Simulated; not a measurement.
# Ga2P2H: the cost of one run

Program: an electronic-structure code. Level of theory: DFT PBE+D3(BJ), scalar-relativistic, plane waves, PAW. These are calculated values, not measurements.

21 further runs of the same task are left out: 1 that didn't finish, 20 set aside as unsound or not needed.

## 1. The starting structure

The structure is monoclinic, space group Cm (No. 8). The conventional cell has a = 13.445 Å, b = 7.762 Å, c = 18.397 Å, α = 90.00°, β = 90.00°, γ = 90.00°. Ga (site symmetry 1) is surrounded by 2 H at 2.15 to 2.46 Å and 3 P at 2.28 Å. Ga (site symmetry m) has 3 P at 2.28 Å as nearest neighbours. Ga (site symmetry m) is surrounded by 1 H at 1.97 Å and 3 P at 2.28 Å. P (site symmetry 1) is surrounded by 2 H at 2.26 to 2.56 Å and 3 Ga at 2.28 Å. Around P (site symmetry m) lie 1 H at 2.09 Å and 3 Ga at 2.28 Å. P (site symmetry m) has 3 Ga at 2.28 Å as nearest neighbours. Around H (site symmetry m) lie 1 H at 0.65 Å.

Structure file:

```
Ga P H
1.0
     7.76242    0.00000    0.00000
    -3.88121    6.72245    0.00000
     0.00000    0.00000   18.39681
Ga P H
4 4 2
Direct
  0.16667 0.33333 0.23900
  0.16667 0.83333 0.23900
  0.66667 0.33333 0.23900
  0.66667 0.83333 0.23900
  0.33333 0.16667 0.21743
  0.33333 0.66667 0.21743
  0.83333 0.16667 0.21743
  0.83333 0.66667 0.21743
  0.47583 0.52417 0.26346
  0.52417 0.47583 0.26346
```

This is the geometry of the first run shown, built on a cell relaxed beforehand with the same method.

## 2. What is varied

Atoms count from 1 in the order of the input.

H2 lies flat over one site of a rigid substrate while its bond length and height are varied.

First coordinate, distance H9-H10: 8 values from 0.650 to 2.650 Å. Second coordinate, height of the H2 axis above the plane of Ga1: 9 values from 0.45 to 3.60 Å.

Nothing else is relaxed. Points are written as (first, second).

## 3. Point (0.650 Å, 0.45 Å)

A dipole layer in the vacuum cancels the field that periodic copies would set up if the slab's two faces differ.

input.yaml

```yaml
crystal:
  lattice:
    - [7.7624158695, 0.0, 0.0]
    - [-3.8812079347, 6.7224493377, 0.0]
    - [0.0, 0.0, 18.3968054313]
  atoms:
    - { symbol: Ga, position: [0.1666666667, 0.3333333333, 0.2389983113] }
    - { symbol: Ga, position: [0.1666666667, 0.8333333333, 0.2389983113] }
    - { symbol: Ga, position: [0.6666666667, 0.3333333333, 0.2389983113] }
    - { symbol: Ga, position: [0.6666666667, 0.8333333333, 0.2389983113] }
    - { symbol: P, position: [0.3333333333, 0.1666666667, 0.2174290539] }
    - { symbol: P, position: [0.3333333333, 0.6666666667, 0.2174290539] }
    - { symbol: P, position: [0.8333333333, 0.1666666667, 0.2174290539] }
    - { symbol: P, position: [0.8333333333, 0.6666666667, 0.2174290539] }
    - { symbol: H, position: [0.475827263, 0.524172737, 0.2634590799] }
    - { symbol: H, position: [0.524172737, 0.475827263, 0.2634590799] }
basis:
  ecutwfc: 420
kpoints:
  mp_grid: { grid: [6, 6, 1] }
hamiltonian:
  xc: pbe
  pseudopotentials: { kind: paw, paw: { folder: soft_1 } }
  dispersion: d3bj
scf:
  occupations: { method: gaussian, width: 0.05 }
output:
  forces: true
  eigenvalues: true
  write_density: true
  write_potential: true
  elf: true
  volumetric_format: npy
efield:
  axis: 3
  dipole_correction: true
  ramp_width: 0.04
```

Started as:

```sh
dft run input.yaml --threads 1 --pin off --max-ram 3072MiB --backend cpu --events-out ev --progress --plain --runs-dir out
```

**Question.** How long does this run take on 1 thread of Arm Neoverse V2, shared host, and how much memory does it need?

About 71 s, with a peak of 0.98 GiB.
